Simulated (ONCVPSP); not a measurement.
# Pseudopotential generation for gallium: ONCV, PBE

Task: generate the file, and judge it by its errors in other configurations, its logarithmic derivatives, its ghosts and its cutoff.

Program: ONCVPSP 4.0.1.1 (patched build). Reference atom: PBE, scalar-relativistic, spherical and spin-unpolarised. All values are calculated.

**1. Starting point**

The settings as typed:

```
element                 : gallium (Ga, Z = 31)
type                    : optimised norm-conserving Vanderbilt (ONCV)
frozen core             : [Ne]
valence charge          : 21
reference configuration : 3s2 3p6 3d10 4s2 4p1
partial waves           : 3s+4s: rc 1.30 bohr, ncon 4, nbas 8, qcut 7.3 1/bohr, 2 projectors; 3p+4p: rc 0.95 bohr, ncon 4, nbas 9, qcut 17.4 1/bohr, 2 projectors; 3d: rc 1.00 bohr, ncon 3, nbas 7, qcut 16.7 1/bohr, 2 projectors, debl 3.5 Ha; f scattering state at 0.26 Ha: rc 1.05 bohr, ncon 5, nbas 9, qcut 11.6 1/bohr, 1 projector
local potential         : polynomial inside 0.70 bohr (lpopt 5, dvloc0 -1 Ha)
core correction         : Teter function, fcfact 2, rcfact 1.05
```

The outer shells as boxes (Hund's rule for the drawing; the calculation is spin-unpolarised):

```
[Ne] core
3s [↑↓]
3p [↑↓][↑↓][↑↓]
3d [↑↓][↑↓][↑↓][↑↓][↑↓]
4s [↑↓]
4p [↑ ][  ][  ]
```

**2. The generation run**

Contents of Ga.dat:

```
# ATOM AND REFERENCE CONFIGURATION
# atsym  z   nc   nv     iexc    psfile
  Ga 31.00    3    5        4      upf
#
#   n    l    f
    1    0    2.00
    2    0    2.00
    2    1    6.00
    3    0    2.00
    3    1    6.00
    3    2   10.00
    4    0    2.00
    4    1    1.00
#
# PSEUDOPOTENTIAL AND OPTIMIZATION
# lmax
    3
#
#   l,   rc,      ep,       ncon, nbas, qcut
    0    1.30    0.00    4    8    7.30
    1    0.95    0.00    4    9   17.40
    2    1.00    0.00    3    7   16.70
    3    1.05    0.26    5    9   11.60
#
# LOCAL POTENTIAL
# lloc, lpopt,  rc(5),   dvloc0
    4    5    0.70   -1.00
#
# VANDERBILT-KLEINMAN-BYLANDER PROJECTORs
# l, nproj, debl
    0    2    4.00
    1    2    0.40
    2    2    3.50
    3    1    1.90
#
# MODEL CORE CHARGE
# icmod, fcfact, rcfact
    3    2.00    1.05
#
# LOG DERIVATIVE ANALYSIS
# epsh1, epsh2, depsh
   -7.00    5.00    0.04
#
# OUTPUT GRID
# rlmax, drl
    6.00    0.01
#
# TEST CONFIGURATIONS
# ncnf
    4
# nvcnf
#   n    l    f
    5
    3    0    2.00
    3    1    6.00
    3    2   10.00
    4    0    2.00
    4    1    0.00
#
    5
    3    0    2.00
    3    1    6.00
    3    2   10.00
    4    0    1.00
    4    1    0.00
#
    5
    3    0    2.00
    3    1    6.00
    3    2   10.00
    4    0    0.00
    4    1    0.00
#
    5
    3    0    2.00
    3    1    6.00
    3    2   10.00
    4    0    0.00
    4    1    3.00
#
```

Command:

```bash
$ oncvpsp.x < Ga.dat > Ga.out
```

Output in Ga.out (without the consistency checks and plot data):

```text
ONCVPSP  (Optimized Norm-Conservinng Vanderbilt PSeudopotential)
scalar-relativistic version 4.0.1.1, modified

#   n    l    f        energy (Ha)
    1    0    2.00    -3.7594425E+02
    2    0    2.00    -4.6389588E+01
    2    1    6.00    -4.0381495E+01
    3    0    2.00    -5.4435284E+00
    3    1    6.00    -3.6330117E+00
    3    2   10.00    -7.0391502E-01
    4    0    2.00    -3.2885947E-01
    4    1    1.00    -9.4783800E-02

Reference configufation results
  iterations    31
  all-electron total energy (Ha)   -1.94393780D+03

Begin loop to  construct optimized pseudo wave functions
and semi-local pseudopoentials for all angular momenta

Calculating optimized projector #   1

 for l=   0

    Fraction of norm inside rc  0.984027
    Optimizing pswf for qcut=   7.29 a_B^-1,  ecut=  26.60 Ha
    Residual kinetic energy error=  1.32D-05 Ha

    Energy error per electron        Cutoff
         Ha          eV             Ha
         0.01000     0.27211       16.06
         0.00100     0.02721       20.34
         0.00010     0.00272       23.84
         0.00001     0.00027       27.48

Calculating optimized projector #   2

 for l=   0

    Fraction of norm inside rc  0.089428
    Optimizing pswf for qcut=   7.29 a_B^-1,  ecut=  26.60 Ha
    Residual kinetic energy error=  6.71D-05 Ha

    Energy error per electron        Cutoff
         Ha          eV             Ha
         0.01000     0.27211       11.79
         0.00100     0.02721       16.06
         0.00010     0.00272       20.54
         0.00001     0.00027      117.90

Calculating optimized projector #   1

 for l=   1

    Fraction of norm inside rc  0.849842
    Optimizing pswf for qcut=  17.41 a_B^-1,  ecut= 151.54 Ha
    Residual kinetic energy error=  5.47D-09 Ha

    Energy error per electron        Cutoff
         Ha          eV             Ha
         0.01000     0.27211       43.32
         0.00100     0.02721       53.64
         0.00010     0.00272       63.25
         0.00001     0.00027      100.09

Calculating optimized projector #   2

 for l=   1

    Fraction of norm inside rc  0.015176
    Optimizing pswf for qcut=  17.41 a_B^-1,  ecut= 151.54 Ha
    Residual kinetic energy error=  3.35D-10 Ha

    Energy error per electron        Cutoff
         Ha          eV             Ha
         0.01000     0.27211       26.59
         0.00100     0.02721       39.62
         0.00010     0.00272       50.41
         0.00001     0.00027       61.83

   Wellstate for l =  2  n =  5
     eigenvalue =   2.7961
     asymptotic potential =   3.2961
     half-point radius =  2.8095

Calculating optimized projector #   1

 for l=   2

    Fraction of norm inside rc  0.741558
    Optimizing pswf for qcut=  16.68 a_B^-1,  ecut= 139.10 Ha
    Residual kinetic energy error=  6.27D-07 Ha

    Energy error per electron        Cutoff
         Ha          eV             Ha
         0.01000     0.27211       88.03
         0.00100     0.02721      104.08
         0.00010     0.00272      116.74
         0.00001     0.00027      126.87

Calculating optimized projector #   2

 for l=   2

    Fraction of norm inside rc  0.052620
    Optimizing pswf for qcut=  16.68 a_B^-1,  ecut= 139.10 Ha
    Residual kinetic energy error=  5.03D-07 Ha

    Energy error per electron        Cutoff
         Ha          eV             Ha
         0.01000     0.27211       79.71
         0.00100     0.02721       99.28
         0.00010     0.00272      114.47
         0.00001     0.00027      126.13

   Wellstate for l =  3  n =  4
     eigenvalue =   0.2600
     asymptotic potential =   0.7600
     half-point radius = 11.2930

Calculating optimized projector #   1

 for l=   3

    Fraction of norm inside rc  0.000018
    Optimizing pswf for qcut=  11.60 a_B^-1,  ecut=  67.24 Ha
    Residual kinetic energy error=  9.03D-09 Ha

    Energy error per electron        Cutoff
         Ha          eV             Ha
         0.01000     0.27211        0.69
         0.00100     0.02721        1.40
         0.00010     0.00272        3.96
         0.00001     0.00027       13.40

Construct Vanderbilt / Kleinmman-Bylander projectors

B matrix Hermiticity error, ll=   0
   1   2    7.5507E-04

  Orthonormal projector coefficients  1.7990E+01  2.4476E+00

B matrix Hermiticity error, ll=   1
   1   2    3.3070E-04

  Orthonormal projector coefficients  1.1169E+01  1.9991E+00

B matrix Hermiticity error, ll=   2
   1   2   -4.7055E-04

  Orthonormal projector coefficients -1.1597E+01 -3.4105E+00

Model core correction analysis
  based on d2Exc/dn_idn_j

d2excae - all-electron derivatives

   -4.524654D-02   -4.219941D-02   -3.249989D-02   -2.267086D-03
   -8.816900D-04
   -4.219956D-02   -4.082531D-02   -3.209335D-02   -2.651579D-03
   -9.958199D-04
   -3.250021D-02   -3.209354D-02   -3.047205D-02   -5.957693D-03
   -2.348697D-03
   -2.266937D-03   -2.651326D-03   -5.956985D-03   -3.252014D-02
   -2.437352D-02
   -8.816791D-04   -9.957763D-04   -2.348232D-03   -2.437046D-02
   -2.832252D-02

d2excps - pseudofunction derivatives with no core correction

   -5.921398D-02   -4.292734D-02   -3.468825D-02   -3.612683D-03
   -1.025111D-03
   -4.292911D-02   -4.132219D-02   -3.551620D-02   -2.702695D-03
   -1.028922D-03
   -3.468910D-02   -3.551632D-02   -3.244273D-02   -5.949819D-03
   -2.422656D-03
   -3.613151D-03   -2.702439D-03   -5.949112D-03   -3.262655D-02
   -2.437939D-02
   -1.025164D-03   -1.028878D-03   -2.422192D-03   -2.437633D-02
   -2.832437D-02

rms 2nd derivative error    3.078879E-03

rmatch, rhocmatch    0.3177  111.9057

Teter function model core charge with specified parameters

d2excps - pseudofunction derivatives with core correction

   -4.778661D-02   -4.177713D-02   -3.488161D-02   -2.693167D-03
   -9.792852D-04
   -4.177726D-02   -4.096335D-02   -3.539159D-02   -2.615237D-03
   -1.015839D-03
   -3.488178D-02   -3.539171D-02   -3.228812D-02   -5.969387D-03
   -2.419037D-03
   -2.693048D-03   -2.614980D-03   -5.968680D-03   -3.255239D-02
   -2.437587D-02
   -9.792774D-04   -1.015795D-03   -2.418574D-03   -2.437281D-02
   -2.832389D-02

rms 2nd derivative error    1.320958E-03

Pseudoatom total energy -257.802489

Diagnostic tests using Vanderbilt-Kleinman-Bylander pseudopotentials
  1 or more projectors used as specified by nproj input data

   l    rcore       rmatch      e in        delta e   norm test  slope test

   0   1.3037487   1.3433333  -5.4435284   0.0000089   1.0002897   1.0002501
   0   1.3037487   1.3433333  -0.3288595   0.0000046   1.0000350   1.0000255

   1   0.9552101   0.9842123  -3.6330117  -0.0000035   1.0002422   1.0002772
   1   0.9552101   0.9842123  -0.0947838   0.0000097   1.0001689   1.0001290

   2   1.0020346   1.0324586  -0.7039150  -0.0000276   1.0001712   1.0001806
   2   1.0020346   1.0324586   2.7960850   0.0000246   1.0004536   1.0004536

   3   1.0511546   1.0830699   0.2600000   0.0001277   1.0000046   1.0000046

 Testing for bound ghosts
   n   l    E NL Schr. Eq   E Basis Diag.   E Cutoff

   1   0       -5.443520       -5.443518    156.00
   2   0       -0.328855       -0.255432    156.00

   2   1       -3.633015       -3.632868    433.82
   3   1       -0.094774        0.517210    433.82

   3   2       -0.703943       -0.697626    257.17

 Testing for highly-localized positive-energy ghosts
       l    <radius>/rc     E Basis Diag.   E Cutoff

Test configuration 0

   n   l     f        eae           eps        diff
   1   0  2.0000 -375.94425129
   2   0  2.0000  -46.38958798
   2   1  6.0000  -40.38149478
   3   0  2.0000   -5.44352838   -5.44351950    8.88D-06
   3   1  6.0000   -3.63301169   -3.63301519   -3.51D-06
   3   2 10.0000   -0.70391502   -0.70394265   -2.76D-05
   4   0  2.0000   -0.32885947   -0.32885491    4.55D-06
   4   1  1.0000   -0.09478380   -0.09477408    9.72D-06

    Total energies and differences
      AE_ref= -1.94393780D+03  AE_tst= -1.94393780D+03  dif=  0.00D+00
      PS_ref= -2.57802489D+02  PS_tst= -2.57802489D+02  dif= -6.59D-12
      PSP excitation error=  6.59D-12

Test configuration 1

   n   l     f        eae           eps        diff
   1   0  2.0000 -376.25088414
   2   0  2.0000  -46.69347132
   2   1  6.0000  -40.68571976
   3   0  2.0000   -5.74784119   -5.74756679    2.74D-04
   3   1  6.0000   -3.93746457   -3.93735462    1.10D-04
   3   2 10.0000   -1.00775638   -1.00781018   -5.38D-05
   4   0  2.0000   -0.60019325   -0.60016648    2.68D-05

    Total energies and differences
      AE_ref= -1.94393780D+03  AE_tst= -1.94372876D+03  dif=  2.09D-01
      PS_ref= -2.57802489D+02  PS_tst= -2.57593441D+02  dif=  2.09D-01
      PSP excitation error= -1.01D-05

Test configuration 2

   n   l     f        eae           eps        diff
   1   0  2.0000 -376.70002363
   2   0  2.0000  -47.13262576
   2   1  6.0000  -41.12570041
   3   0  2.0000   -6.19075951   -6.19094885   -1.89D-04
   3   1  6.0000   -4.38038008   -4.38030963    7.05D-05
   3   2 10.0000   -1.44638641   -1.44672456   -3.38D-04
   4   0  1.0000   -0.95804225   -0.95800714    3.51D-05

    Total energies and differences
      AE_ref= -1.94393780D+03  AE_tst= -1.94295231D+03  dif=  9.85D-01
      PS_ref= -2.57802489D+02  PS_tst= -2.56816938D+02  dif=  9.86D-01
      PSP excitation error= -6.05D-05

Test configuration 3

psatom: WARNING lschvkbb convergence error n,l,iter=   3   1   4
ea(ii),et,emin,emax -1.031082E-01 -1.134190E-01 -1.134190E-01 -1.134190E-01
run_config: WARNING for fully non-local PS atom, stg. 1
 WARNING no output for configuration 4

Test configuration 4

   n   l     f        eae           eps        diff
   1   0  2.0000 -376.08068860
   2   0  2.0000  -46.51936368
   2   1  6.0000  -40.51148954
   3   0  2.0000   -5.57917813   -5.58044338   -1.27D-03
   3   1  6.0000   -3.76853753   -3.76890649   -3.69D-04
   3   2 10.0000   -0.83539303   -0.83580517   -4.12D-04
   4   1  3.0000   -0.14769095   -0.14768024    1.07D-05

    Total energies and differences
      AE_ref= -1.94393780D+03  AE_tst= -1.94344641D+03  dif=  4.91D-01
      PS_ref= -2.57802489D+02  PS_tst= -2.57310992D+02  dif=  4.91D-01
      PSP excitation error= -1.08D-04
```

Run time: 3.7 s. Hardware: 1 thread of Intel Xeon 6975P-C, shared host.

All-electron and pseudo partial waves u(r) = r·R(r), from the program's wave files:

```
r (bohr)    3p AE   3p PS   3d AE   3d PS
   0.065  -0.5107  0.0478  0.0545  0.0109
   0.130  -0.6758  0.1825  0.2442  0.0793
   0.195  -0.3449  0.3820  0.4892  0.2351
   0.260   0.1603  0.6148  0.7156  0.4668
   0.325   0.6280  0.8460  0.8902  0.7285
   0.390   0.9753  1.0445  1.0075  0.9621
   0.455   1.1901  1.1889  1.0728  1.1234
   0.520   1.2916  1.2694  1.0962  1.1960
   0.585   1.3076  1.2876  1.0887  1.1911
   0.650   1.2658  1.2539  1.0599  1.1371
   0.715   1.1882  1.1829  1.0176  1.0625
   0.780   1.0910  1.0892  0.9672  0.9869
   0.845   0.9855  0.9850  0.9126  0.9184
   0.910   0.8794  0.8791  0.8565  0.8573
   0.975   0.7772  0.7770  0.8006  0.8005
   1.040   0.6817  0.6815  0.7462  0.7461
   1.105   0.5944  0.5942  0.6939  0.6938
   1.170   0.5157  0.5156  0.6442  0.6441
   1.235   0.4456  0.4455  0.5972  0.5971
   1.300   0.3838  0.3837  0.5532  0.5531
   1.365   0.3297  0.3296  0.5121  0.5120
   1.430   0.2825  0.2824  0.4738  0.4737
   1.495   0.2415  0.2415  0.4382  0.4381
   1.560   0.2062  0.2062  0.4051  0.4051
   1.625   0.1758  0.1757  0.3745  0.3744
   1.690   0.1497  0.1496  0.3462  0.3461
```

Densities times 4π (e/bohr³); a dash where the program caps the true core:

```
r (bohr)  pseudo valence  true core  model core
   0.065           34.97          –       198.3
   0.195           65.42          –       73.09
   0.325           112.7      98.08       7.712
   0.455           116.9      8.008     0.05946
   0.585           79.61     0.6067    0.003345
   0.715           43.38    0.04522   0.0001925
   0.845           22.37   0.003391   2.308e-06
   0.975           11.74  0.0002581   2.395e-06
   1.105           6.382  2.006e-05           0
   1.235           3.658  1.614e-06           0
   1.365           2.247      1e-07           0
   1.495           1.479          0           0
   1.625           1.037          0           0
```

**3. The configuration tests of the same run**

1 test gave no usable energy difference (3s2 3p6 3d10 4s0 4p0).

The tests as a table, with energies relative to 3s2 3p6 3d10 4s2 4p1.

```csv
valence configuration,charge,ΔE all-electron (eV),error AE − PS (meV)
3s2 3p6 3d10 4s2 4p0,+1,5.688,-0.3
3s2 3p6 3d10 4s1 4p0,+2,26.817,-1.6
3s2 3p6 3d10 4s0 4p3,0,13.371,-2.9
```

**4. Logarithmic derivatives**

Taken from the files of the generation run. The phase is arctan(r·R′/R) of the radial function R, unwrapped, with energies in Ha. A pole is an energy at which the radial function vanishes at the test radius. The pseudo phase is shifted by a multiple of π to meet the all-electron one at the reference energy. Levels narrower than the energy grid can be missing from the poles. The last column is the largest difference on the grid between −0.5 and +0.5 Ha.

| channel | radius (bohr) | reference (Ha) | poles AE | poles PS | window around the reference with phases within 0.05 rad (Ha) | largest difference near zero (rad) |
| --- | --- | --- | --- | --- | --- | --- |
| s | 1.32 | -0.33 | -5.19 | -5.19 | the whole range | 0.000 |
| p | 0.97 | -0.09 | -1.54 | -1.54 | the whole range | 0.000 |
| d | 1.01 | -0.70 | 0.99 | 0.99 | the whole range | 0.000 |
| f | 1.06 | 0.26 | none | none | the whole range | 0.000 |

Phases (rad) along the scan:

```
E (Ha)    s AE    s PS    p AE    p PS
 -6.96   1.171   1.171   0.762   0.762
 -6.32   0.987   0.986   0.511   0.511
 -5.68  -0.771  -0.771   0.082   0.082
 -5.04  -1.635  -1.635  -0.484  -0.484
 -4.40  -1.773  -1.773  -0.932  -0.932
 -3.76  -1.850  -1.850  -1.199  -1.199
 -3.12  -1.918  -1.918  -1.359  -1.359
 -2.48  -1.996  -1.996  -1.465  -1.465
 -1.84  -2.099  -2.100  -1.541  -1.541
 -1.20  -2.254  -2.254  -1.601  -1.601
 -0.56  -2.509  -2.509  -1.652  -1.652
  0.08  -2.937  -2.937  -1.698  -1.698
  0.72  -3.493  -3.494  -1.742  -1.742
  1.36  -3.931  -3.933  -1.786  -1.786
  2.00  -4.192  -4.195  -1.834  -1.834
  2.64  -4.348  -4.351  -1.887  -1.887
  3.28  -4.448  -4.452  -1.950  -1.950
  3.92  -4.517  -4.522  -2.028  -2.028
  4.56  -4.569  -4.575  -2.130  -2.130
```

**5. Convergence and ghost test**

From the same output: the cutoffs (Ha) at which the residual kinetic energy of the hardest occupied pseudo-wave falls to 1 and 0.1 mHa per electron are 104 Ha and 117 Ha.

The program's own ghost test: no bound ghost flagged; no localised positive-energy state flagged.

Cutoff (Ha) at which the first wave of each channel reaches a given error (Ha per electron):

```
  error     s      p      d     f
1.0e-02  16.1   43.3   88.0   0.7
3.2e-03  18.2   48.7   96.5   1.0
1.0e-03  20.3   53.6  104.1   1.4
3.2e-04  22.2   58.4  110.8   2.3
1.0e-04  23.8   63.2  116.7   4.0
3.2e-05  25.5   86.2  122.1   7.4
1.0e-05  27.5  100.1  126.9  13.4
```

**6. Summary of results**

| quantity | value |
| --- | --- |
| cutoffs for 1 and 0.1 mHa per electron, occupied waves | 104 Ha and 117 Ha |
| bound ghosts | none found |
| GHOST(+) flags | none at low energy |
| largest test error (AE − PS) | -2.9 meV, for 3s2 3p6 3d10 4s0 4p3 (1 test unsolved) |
| largest phase difference near zero energy, channels read | 0.000 rad |
| rms error of d²Exc/dn², without and with the model core | 3.08 and 1.32 mHa |

**Reading.** By total energies transferability is very good where solved: the largest error is 2.9 meV on 13.4 eV, for 3s2 3p6 3d10 4s0 4p3. Of the tests 1 gave no usable energy difference, which is a warning in itself. It counts as very hard, with 104 Ha needed at the looser tolerance. At the looser tolerance the 3d wave is the slowest; 3p needs 54 Ha. No bound ghost shows below the valence levels. Near zero energy the phases of the channels with partial waves agree within 0.001 rad. These are tests on the free atom; a crystal test is still owed.
